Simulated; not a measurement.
# CmBi (rocksalt): a single-point run

Aim: a sound single-point run of CmBi (rocksalt). The structure is shown as the input types it.

Computed with an electronic-structure code (DFT r2SCAN, scalar-relativistic, plane waves, PAW, unless a step's input says otherwise).

3 further runs of the same task are left out: 1 that didn't finish, 2 set aside as unsound or not needed.

### 1 The system as given

It takes space group Fm-3m (No. 225, cubic). The conventional cell has a = 6.446 Å, b = 6.446 Å, c = 6.446 Å, α = 90.00°, β = 90.00°, γ = 90.00°. Around Cm (site symmetry m-3m) lie 6 Bi at 3.22 Å. Around Bi (site symmetry m-3m) lie 6 Cm at 3.22 Å.

Structure file:

```cif
data_structure
_symmetry_space_group_name_H-M 'P 1'
_symmetry_Int_Tables_number 1
_cell_length_a 4.5579
_cell_length_b 4.5579
_cell_length_c 4.5579
_cell_angle_alpha 60.000
_cell_angle_beta 60.000
_cell_angle_gamma 60.000
_cell_volume 66.95
loop_
_atom_site_label
_atom_site_type_symbol
_atom_site_fract_x
_atom_site_fract_y
_atom_site_fract_z
_atom_site_occupancy
Cm1 Cm 0.50000 0.50000 0.50000 1
Bi1 Bi 0.00000 0.00000 0.00000 1
```

### 2 Running it

Input file input.yaml:

```yaml
crystal:
  lattice:
    - [0.0, 3.222917702, 3.222917702]
    - [3.222917702, 0.0, 3.222917702]
    - [3.222917702, 3.222917702, 0.0]
  atoms:
    - { symbol: Cm, position: [0.5, 0.5, 0.5], spin: 7.0 }
    - { symbol: Bi, position: [0.0, 0.0, 0.0] }
basis:
  ecutwfc: 500
  ecutrho_ratio: 4
kpoints:
  mp_grid: { grid: [10, 10, 10] }
hamiltonian:
  xc: r2scan
scf:
  occupations: { method: gaussian, width: 0.05 }
  max_iter: 60
output:
  forces: true
  stress: true
magnetization:
  spin_polarized: true
  initial_magnetization: 40
```

Command:

```console
> dft run input.yaml --threads 2 --pin off --max-ram 2662MiB --backend cpu --events-out ev --progress --plain --runs-dir out
```

What it wrote, shortened:

```text
Warning: where an SCF of this run starts from atoms to list the orders of its open shells, Bi (site 1, from 0) starts with 3.00 μB on its 6p shell, in the place of the 33.00 μB that the deck gives it: its open shells can hold no more by Hund's first rule. To start from spheres of the [...]
Warning: RAYON_NUM_THREADS=2 ignored (pool sized by the plan → 2); use --threads N
[...]
Pseudopotentials: kind: paw
Pseudopotential: Cm, paw, valence charge 18, recommended cutoff 500 eV (meta_gga), Cm.paw
Pseudopotential: Bi, paw, valence charge 15, recommended cutoff 500 eV (meta_gga), Bi.paw
Functional definition: r2SCAN
[...]
Crystal: 2 atoms, lattice volume = 66.954 Å³
Basis set: ecut = 500 eV, 1687 PW (Γ), exchange–correlation on 144×144×144 points (64 copies of the dense FFT grid, shifted against one another)
Bands: 44, of which v1, the nominal top of the filled ones, is band 17 counted from 1 (16 counted from 0)
Symmetry: 48 space group operations
Space group: Fm-3m (ITA 225), of the structure as read, at distance tolerance 4.1e-5 Å
Magnetic group: BNS 225.116 (UNI 1618), of the structure as read, at distance tolerance 4.1e-5 Å
k-points: 47 of 1000
[...]
Starting moments: Σ|m| = 40 μB on 2 of 2 sites
[...]
SCF iter   1: F=—  HF=-28609.659497 eV  |F-HF|=—  |Δ(HF+E_count)|=         —  Δρ=2.85e-2 (↑2.38e-2 ↓2.85e-2)  dr2=2.07e-1  dr2_τ=1.37e-2  dr2_m=3.83e-1  M=7.377 μB ∫|m|=7.441 μB  β_m=1.00  ethr=5.71e-4  ⟨swp⟩=3.4  Hψ=33239  notcnv=0
[...]
spin=Collinear: Kerker preconditioning applied to the charge; magnetization (m = ρ↑ − ρ↓) channel mixes plain (no charge-response kernel on spin).
[...]
SCF iter  16: F=-28612.382173 eV  HF=-28612.382173 eV  |F-HF|=2.65e-9  |Δ(HF+E_count)|=   7.60e-8  Δρ=1.48e-6 (↑1.48e-6 ↓1.33e-6)  dr2=3.27e-9  dr2_τ=2.94e-11  dr2_m=9.05e-11  M=7.000 μB ∫|m|=7.251 μB  ethr=1.43e-11  ⟨swp⟩=2.0  Hψ=10428  notcnv=0
[...]
this state was not tested for a lower state beside it, because the mixer in use, unlike msr1, does not test its closes by its own steps (another_mixer; see scf.mixing.algorithm and scf.lower_state_search)
SCF converged after 16 iterations
Magnetization: 7.0000 μB (20.0000 up, 13.0000 down)
Absolute magnetization: 7.2540 μB (∫|ρ↑−ρ↓|, with the PAW one-centre terms)
Spin contamination: 0.0488 ħ² per cell (⟨S²⟩ above its minimum at these occupations)
Per-site moments (μB) at R_I (Å): [(6.910933776600087, 1.3294535520750002), (-0.10670886501112146, 1.3294535520750002)]
Free energy (F): -28612.382173 eV
[...]
E sigma→0 (E₀):  -28612.381974 eV
Entropy (-TS):   -0.000397 eV (-0.198 meV/atom)
Fermi energy:    12.130233 eV
[...]
--- Forces (eV/Å), atoms counted from 1 ---
  atom   1  Cm     0.00000000    -0.00000000     0.00000000
  atom   2  Bi    -0.00000000     0.00000000    -0.00000000
[...]
--- Stress (GPa, compression-positive) ---
       -0.000100      -0.000000       0.000000
       -0.000000      -0.000100       0.000000
        0.000000      -0.000000      -0.000100
  P = ⅓ Tr σ = -0.0001 GPa (-0.001 kbar)
```

Caution: an open 5f shell can settle in several states, and this one may not be the lowest; without spin-orbit coupling the 5f moments are spin alone, and levels and order of states can change in kind.

Run time: 26 s. Hardware: 2 threads of an Arm CPU, shared host; peak memory 0.75 GiB.

### 3 Checking the result

This run ends as converged, with warnings (given moment on shells, stability check not made). Its log warns: «where an SCF of this run starts from atoms to list the orders of its open shells, Bi (site 1, from 0) starts with 3.00 μB on its 6p shell ...»

Look at the input: magnetization.initial_magnetization is 40. What could go wrong: unphysical spin. The run converged, but that does not make its result sound.

To check: delete magnetization.initial_magnetization (the default then holds).

### 4 A check with that setting changed

Besides the cure, the input differs in starting moments or positions, scf.max_iter, output requests.

Input file input.yaml:

```yaml
crystal:
  lattice:
    - [0.0, 3.222917702, 3.222917702]
    - [3.222917702, 0.0, 3.222917702]
    - [3.222917702, 3.222917702, 0.0]
  atoms:
    - { symbol: Cm, position: [0.5, 0.5, 0.5], spin: 7.6 }
    - { symbol: Bi, position: [0.0, 0.0, 0.0] }
basis:
  ecutwfc: 500
  ecutrho_ratio: 4
kpoints:
  mp_grid: { grid: [10, 10, 10] }
hamiltonian:
  xc: r2scan
scf:
  occupations: { method: gaussian, width: 0.05 }
output:
  forces: true
  stress: true
  eigenvalues: true
  populations: true
magnetization:
  spin_polarized: true
```

Command:

```console
> dft run input.yaml --threads 2 --pin off --max-ram 2662MiB --backend cpu --events-out ev --progress --plain --runs-dir out
```

From the output:

```text
[...]
Basis set: ecut = 500 eV, 1687 PW (Γ), exchange–correlation on 144×144×144 points (64 copies of the dense FFT grid, shifted against one another)
[...]
Magnetic group: BNS 225.116 (UNI 1618), of the structure as read, at distance tolerance 4.1e-5 Å
k-points: 47 of 1000
[...]
SCF iter   1: F=—  HF=-28612.203407 eV  |F-HF|=—  |Δ(HF+E_count)|=         —  Δρ=1.70e-2 (↑1.40e-2 ↓1.70e-2)  dr2=6.43e-1  dr2_τ=4.98e-3  dr2_m=6.12e-2  M=7.000 μB ∫|m|=7.233 μB  β_m=1.00  ethr=1.98e-3  ⟨swp⟩=1.0  Hψ=12670  notcnv=0
[...]
preconditioner: auto → Kerker (q_TF=auto, 2.425 Å⁻¹)  [metal: Δε(μ)=0.027 eV  Ē_g=16.433 eV  σ=0.050 eV  W_gap=0.28  n_scr=14 (ndim 8)  ℏωp=25.3 eV  f_vac=0.000  D(μ)=0.41/eV (n_scr^D=0)]
[...]
SCF iter   2: F=—  HF=-28612.372279 eV  |F-HF|=—  |Δ(HF+E_count)|=   1.69e-1  Δρ=1.03e-2 (↑9.58e-3 ↓1.03e-2)  dr2=4.49e-1  dr2_τ=1.32e-3  dr2_m=1.82e-3  M=7.000 μB ∫|m|=7.249 μB  β_m=1.00  ethr=1.95e-3  ⟨swp⟩=2.5  Hψ=3759  notcnv=0  κ⁻¹=1.0e0(r=1)
[...]
SCF iter  15: F=—  HF=-28612.382173 eV  |F-HF|=—  |Δ(HF+E_count)|=   2.12e-7  Δρ=2.93e-6 (↑2.93e-6 ↓2.02e-6)  dr2=7.58e-9  dr2_τ=1.24e-10  dr2_m=4.25e-10  M=7.000 μB ∫|m|=7.251 μB  β_m=1.00  ethr=3.72e-11  ⟨swp⟩=2.5  Hψ=3502  notcnv=0  defer=44  κ⁻¹=1.0e-6(r=8
SCF iter  16: F=-28612.382173 eV  HF=-28612.382173 eV  |F-HF|=1.49e-9  |Δ(HF+E_count)|=   2.11e-7  Δρ=1.42e-6 (↑1.42e-6 ↓9.55e-7)  dr2=2.85e-9  dr2_τ=1.91e-11  dr2_m=1.92e-10  M=7.000 μB ∫|m|=7.251 μB  ethr=2.30e-11  ⟨swp⟩=4.6  Hψ=8445  notcnv=0
[...]
SCF converged after 16 iterations
Magnetization: 7.0000 μB (20.0000 up, 13.0000 down)
[...]
Free energy (F): -28612.382173 eV
[...]
E sigma→0 (E₀):  -28612.381974 eV
[...]
Fermi energy:    12.130223 eV
[...]
  P = ⅓ Tr σ = 0.0000 GPa (0.000 kbar)
[...]
```

Wall time 18 s (2 threads of an Arm CPU, shared host); peak memory 0.69 GiB.

| run | ending | energy change | pressure (GPa) | gap (eV) | abs. moment (μB) | force (eV/Å) | cycles | time |
| --- | --- | --- | --- | --- | --- | --- | --- | --- |
| first try | converged | 0.0 meV/atom | 0.0 | 0.00 | 7.25 | 0.00 | 16 | 26 s |
| second try | converged | 0 | 0.0 | 0.00 | 7.25 | 0.00 | 16 | 18 s |

### 5 Outcome

| quantity | value |
| --- | --- |
| first try | converged, 16 SCF cycles |
| setting under test | initial_magnetization 40 |
| second try | converged, 16 SCF cycles |
| energy (zero set by the potentials) | -28612.3822 eV |
| pressure | 0.00 GPa |
| gap on the mesh | none (metal on this mesh) |
| absolute moment | 7.25 μB |
| largest force | 0.000 eV/Å |

In words: Both runs end at the same energy: the doubtful setting did not spoil the result here.
